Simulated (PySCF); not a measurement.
**SnCl2 (SMILES [Cl][Sn][Cl]): FCI/STO-6G**

What is the vertical singlet–triplet gap of SnCl2 at FCI/STO-6G? The job is set up through a Python script.

Program for the calculation: PySCF 2.14.0.

16 further runs of the same task are left out: 6 that didn't finish, 10 set aside as unsound or not needed.

## 1. Starting point

SnCl2 has 3 atoms, charge 0, and is taken as a singlet. As SMILES, `[Cl][Sn][Cl]`. Geometry: a GFN2-xTB relaxation, a rough one for these elements and not checked as a minimum.

Bond lengths: Sn1–Cl2 2.378 Å, Sn1–Cl3 2.377 Å. Angles: Cl2–Sn1–Cl3 99.5°.

## 2. The energy at FCI/STO-6G

The input, job.py:

```python
from pyscf import gto, mcscf
from pyscf import fci

mol = gto.Mole()
mol.atom = 'Sn 0.004910 -0.007160 -1.023740; Cl 1.812600 -0.019020 0.521020; Cl -1.817510 0.026180 0.502720'
mol.basis = 'sto-6g'
mol.verbose = 4
mol.charge = 0
mol.max_memory = 1860
mol.build()

mf = mol.RHF()
mf.conv_tol = 1e-10
mf.kernel()
if not mf.converged:
    mf = mf.newton().run(mf.mo_coeff, mf.mo_occ)

cas = mcscf.CASCI(mf, mf.mo_coeff.shape[-1] - 28, (mol.nelec[0] - 28, mol.nelec[1] - 28))  # full CI above the frozen core
cas.fcisolver = fci.direct_spin0.FCI(mol)  # even spin states alone
cas.kernel()
print('<S^2> = %.4f' % cas.fcisolver.spin_square(cas.ci, cas.ncas, cas.nelecas)[0])
etot = cas.e_tot
print('E = %.10f Eh' % etot)
```

Command:

```bash
$ OMP_NUM_THREADS=1 python job.py
```

The program printed:

```text
PySCF version 2.14.0

[INPUT] num. atoms = 3
[INPUT] num. electrons = 84
[INPUT] charge = 0
[INPUT] spin (= nelec alpha-beta = 2S) = 0
[INPUT] symmetry False subgroup None
[INPUT] Mole.unit = angstrom
[INPUT] Symbol           X                Y                Z      unit          X                Y                Z       unit  Magmom
[INPUT]  1 Sn     0.004910000000  -0.007160000000  -1.023740000000 AA    0.009278555272  -0.013530439052  -1.934588222762 Bohr   0.0
[INPUT]  2 Cl     1.812600000000  -0.019020000000   0.521020000000 AA    3.425317573387  -0.035942590889   0.984585105421 Bohr   0.0
[INPUT]  3 Cl    -1.817510000000   0.026180000000   0.502720000000 AA   -3.434596128658   0.049473029941   0.950003117341 Bohr   0.0

nuclear repulsion = 420.480071611674
number of shells = 21
number of NR pGTOs = 270
number of NR cGTOs = 45
basis = sto-6g
ecp = {}

******** <class 'pyscf.scf.hf.RHF'> ********
method = RHF
initial guess = minao
damping factor = 0
level_shift factor = 0
DIIS = <class 'pyscf.scf.diis.CDIIS'>
diis_start_cycle = 1
diis_space = 8
diis_damp = 0
SCF conv_tol = 1e-10
SCF conv_tol_grad = None
SCF max_cycles = 50
direct_scf = True
direct_scf_tol = 1e-13
Set gradient conv threshold to 1e-05
Initial guess from minao.
init E= -6895.22765119755
  HOMO = -0.549266824678381  LUMO = -0.336117001316866  gap/eV = 5.80010
cycle= 1 E= -6910.40837613224  delta_E= -15.2  |g|= 0.214  |ddm|= 2.19
  HOMO = -0.263494310386091  LUMO = 0.0823027377598949  gap/eV = 9.40962
cycle= 2 E= -6910.4227437861  delta_E= -0.0144  |g|= 0.0319  |ddm|= 0.424
  HOMO = -0.255148728915387  LUMO = 0.0943779567541741  gap/eV = 9.51111
cycle= 3 E= -6910.423671085  delta_E= -0.000927  |g|= 0.00874  |ddm|= 0.121
  HOMO = -0.256658253728856  LUMO = 0.0926265336067245  gap/eV = 9.50452
cycle= 4 E= -6910.42378265964  delta_E= -0.000112  |g|= 0.00231  |ddm|= 0.0478
  HOMO = -0.255957504305026  LUMO = 0.0935127599261127  gap/eV = 9.50957
cycle= 5 E= -6910.42379160412  delta_E= -8.94e-06  |g|= 0.000439  |ddm|= 0.0147
  HOMO = -0.256001067126448  LUMO = 0.0934834820889109  gap/eV = 9.50996
cycle= 6 E= -6910.42379188318  delta_E= -2.79e-07  |g|= 4.91e-05  |ddm|= 0.00219
  HOMO = -0.255993902743533  LUMO = 0.0934929088427814  gap/eV = 9.51002
cycle= 7 E= -6910.42379188656  delta_E= -3.38e-09  |g|= 7.9e-06  |ddm|= 0.000233
  HOMO = -0.25599310087253  LUMO = 0.0934925898732352  gap/eV = 9.50999
cycle= 8 E= -6910.42379188662  delta_E= -6.09e-11  |g|= 7.8e-07  |ddm|= 3.46e-05
  HOMO = -0.255993136613622  LUMO = 0.0934925545969084  gap/eV = 9.50999
Extra cycle  E= -6910.42379188662  delta_E=    0  |g|= 2.96e-07  |ddm|= 2.16e-06
converged SCF energy = -6910.42379188662

******** <class 'pyscf.mcscf.casci.CASCI'> ********
CAS (14e+14e, 17o), ncore = 28, nvir = 0
natorb = False
canonicalization = True
sorting_mo_energy = False
******** <class 'pyscf.fci.direct_spin0.FCISolver'> ********
max. cycles = 100
conv_tol = 1e-10
davidson only = False
linear dependence = 1e-14
level shift = 0.001
max iter space = 12
nroots = 1
pspace_size = 400
spin = None
Density matrix diagonal elements [1.99913329 1.99909982 1.99990658 1.99992982 1.99993233 1.99941872
 1.99956502 1.97941569 1.98453225 1.9965545  1.98879623 1.99374222
 1.99470127 1.92369577 0.07534851 0.03782147 0.02840651]
CASCI converged
CASCI E = -6910.47024196414  E(CI) = -148.957162861742  S^2 = 0.0000000
<S^2> = 0.0000
E = -6910.4702419641 Eh
```

It took 10 s on 1 thread of Intel Xeon Platinum 8488C (Sapphire Rapids), shared host; peak memory 0.23 GiB.

## 3. The triplet, same level

The input, calc.py:

```python
from pyscf import gto, mcscf

mol = gto.M(
    atom='''
Sn     0.009279    -0.013530    -1.934588
Cl     3.425318    -0.035943     0.984585
Cl    -3.434596     0.049473     0.950003
''',
    basis='sto-6g',
    unit='bohr',
    charge=0,
    spin=2,
    verbose=4,
    max_memory=1860,
)

mf = mol.ROHF()
mf.conv_tol = 1e-10
mf.kernel()
if not mf.converged:
    mf = mf.newton().run(mf.mo_coeff, mf.mo_occ)

cas = mcscf.CASCI(mf, mf.mo_coeff.shape[-1] - 28, (mol.nelec[0] - 28, mol.nelec[1] - 28))  # full CI above the frozen core
cas.fix_spin_(ss=2.0)
cas.kernel()
etot = cas.e_tot
print('E = %.10f Eh' % etot)
```

Command:

```bash
$ OMP_NUM_THREADS=1 python calc.py
```

The program printed:

```text
PySCF version 2.14.0

[INPUT] num. atoms = 3
[INPUT] num. electrons = 84
[INPUT] charge = 0
[INPUT] spin (= nelec alpha-beta = 2S) = 2
[INPUT] symmetry False subgroup None
[INPUT] Mole.unit = bohr
[INPUT] Symbol           X                Y                Z      unit          X                Y                Z       unit  Magmom
[INPUT]  1 Sn     0.004910235340  -0.007159767664  -1.023739882119 AA    0.009279000000  -0.013530000000  -1.934588000000 Bohr   0.0
[INPUT]  2 Cl     1.812600225754  -0.019020216492   0.521019944214 AA    3.425318000000  -0.035943000000   0.984585000000 Bohr   0.0
[INPUT]  3 Cl    -1.817509931917   0.026179984156   0.502719937906 AA   -3.434596000000   0.049473000000   0.950003000000 Bohr   0.0

nuclear repulsion = 420.480078399727
number of shells = 21
number of NR pGTOs = 270
number of NR cGTOs = 45
basis = sto-6g
ecp = {}

******** <class 'pyscf.scf.rohf.ROHF'> ********
method = ROHF
initial guess = minao
damping factor = 0
level_shift factor = 0
DIIS = <class 'pyscf.scf.diis.CDIIS'>
diis_start_cycle = 1
diis_space = 8
diis_damp = 0
SCF conv_tol = 1e-10
SCF conv_tol_grad = None
SCF max_cycles = 50
direct_scf = True
direct_scf_tol = 1e-13
num. doubly occ = 41  num. singly occ = 2
Set gradient conv threshold to 1e-05
init E= -6895.22765129841
  HOMO = -0.336116997200051  LUMO = -0.185169969842022  gap/eV = 4.10748
cycle= 1 E= -6910.36189125492  delta_E= -15.1  |g|= 0.193  |ddm|= 1.91
  HOMO = -0.011460963523683  LUMO = 0.264662203030884  gap/eV = 7.51369
cycle= 2 E= -6910.38528122953  delta_E= -0.0234  |g|= 0.0347  |ddm|= 0.397
  HOMO = -0.020609888960372  LUMO = 0.260290276059299  gap/eV = 7.64368
cycle= 3 E= -6910.38779664905  delta_E= -0.00252  |g|= 0.00873  |ddm|= 0.149
  HOMO = -0.0172119915430501  LUMO = 0.262174131655686  gap/eV = 7.60248
cycle= 4 E= -6910.38793662302  delta_E= -0.00014  |g|= 0.00178  |ddm|= 0.0399
  HOMO = -0.0174914287437539  LUMO = 0.262123161452879  gap/eV = 7.60870
cycle= 5 E= -6910.38794014368  delta_E= -3.52e-06  |g|= 0.000381  |ddm|= 0.00569
  HOMO = -0.0173078776345914  LUMO = 0.262241669646984  gap/eV = 7.60693
cycle= 6 E= -6910.38794034259  delta_E= -1.99e-07  |g|= 0.000122  |ddm|= 0.00136
  HOMO = -0.017334189185199  LUMO = 0.262222134164067  gap/eV = 7.60712
cycle= 7 E= -6910.38794036151  delta_E= -1.89e-08  |g|= 2.88e-05  |ddm|= 0.000405
  HOMO = -0.0173361983916284  LUMO = 0.262220246686325  gap/eV = 7.60712
cycle= 8 E= -6910.38794036256  delta_E= -1.04e-09  |g|= 3.7e-06  |ddm|= 0.000111
  HOMO = -0.0173369953834384  LUMO = 0.262219937172481  gap/eV = 7.60713
cycle= 9 E= -6910.38794036255  delta_E= 9.09e-12  |g|= 3.24e-07  |ddm|= 1.19e-05
  HOMO = -0.0173369658027759  LUMO = 0.262219899329252  gap/eV = 7.60713
Extra cycle  E= -6910.38794036255  delta_E= -5.46e-12  |g|= 1.01e-07  |ddm|= 1.23e-06
converged SCF energy = -6910.38794036255

******** <class 'pyscf.mcscf.casci.CASCI'> ********
CAS (15e+13e, 17o), ncore = 28, nvir = 0
natorb = False
canonicalization = True
sorting_mo_energy = False
******** <class 'pyscf.fci.addons.SpinPenaltyFCISolver'> ********
max. cycles = 200
conv_tol = 1e-08
davidson only = True
linear dependence = 1e-12
level shift = 0.001
max iter space = 12
nroots = 1
pspace_size = 400
spin = None
Density matrix diagonal elements [1.99913299 1.99885303 1.99992737 1.99994845 1.99996099 1.999605
 1.99941548 1.97997798 1.97756239 1.99724861 1.99423267 1.99817575
 1.99407239 1.0063075  1.00378854 0.02409946 0.0276914 ]
CASCI converged
CASCI E = -6910.41550458663  E(CI) = -148.923635247090  S^2 = 2.0000000
E = -6910.4155045866 Eh
```

Run time: 11 s. Hardware: 1 thread of Intel Xeon Platinum 8488C (Sapphire Rapids), shared host; peak memory 0.2 GiB.

## 4. What came out

Level: FCI/STO-6G, 28 core orbitals frozen.

```
                                             quantity           value
                                singlet: total energy  -6910.47024 Eh
        singlet: dipole moment (Hartree–Fock density)          3.52 D
         singlet: HOMO energy (Hartree–Fock orbitals)        -6.97 eV
         singlet: LUMO energy (Hartree–Fock orbitals)         2.54 eV
       singlet: HOMO–LUMO gap (Hartree–Fock orbitals)         9.51 eV
singlet: correlation energy (28 core orbitals frozen)       -46.5 mEh
                                triplet: total energy  -6910.41550 Eh
        triplet: dipole moment (Hartree–Fock density)          5.89 D
triplet: correlation energy (28 core orbitals frozen)       -27.6 mEh
     vertical energy of the triplet above the singlet        1.489 eV
```

At this shape the triplet lies 1.49 eV (144 kJ/mol) above the singlet. In a minimal basis such a difference can be off by several eV, whatever the method. Relativity is left out (singlet) although the molecule holds a heavy atom. Relativity is left out (triplet) although the molecule holds a heavy atom.
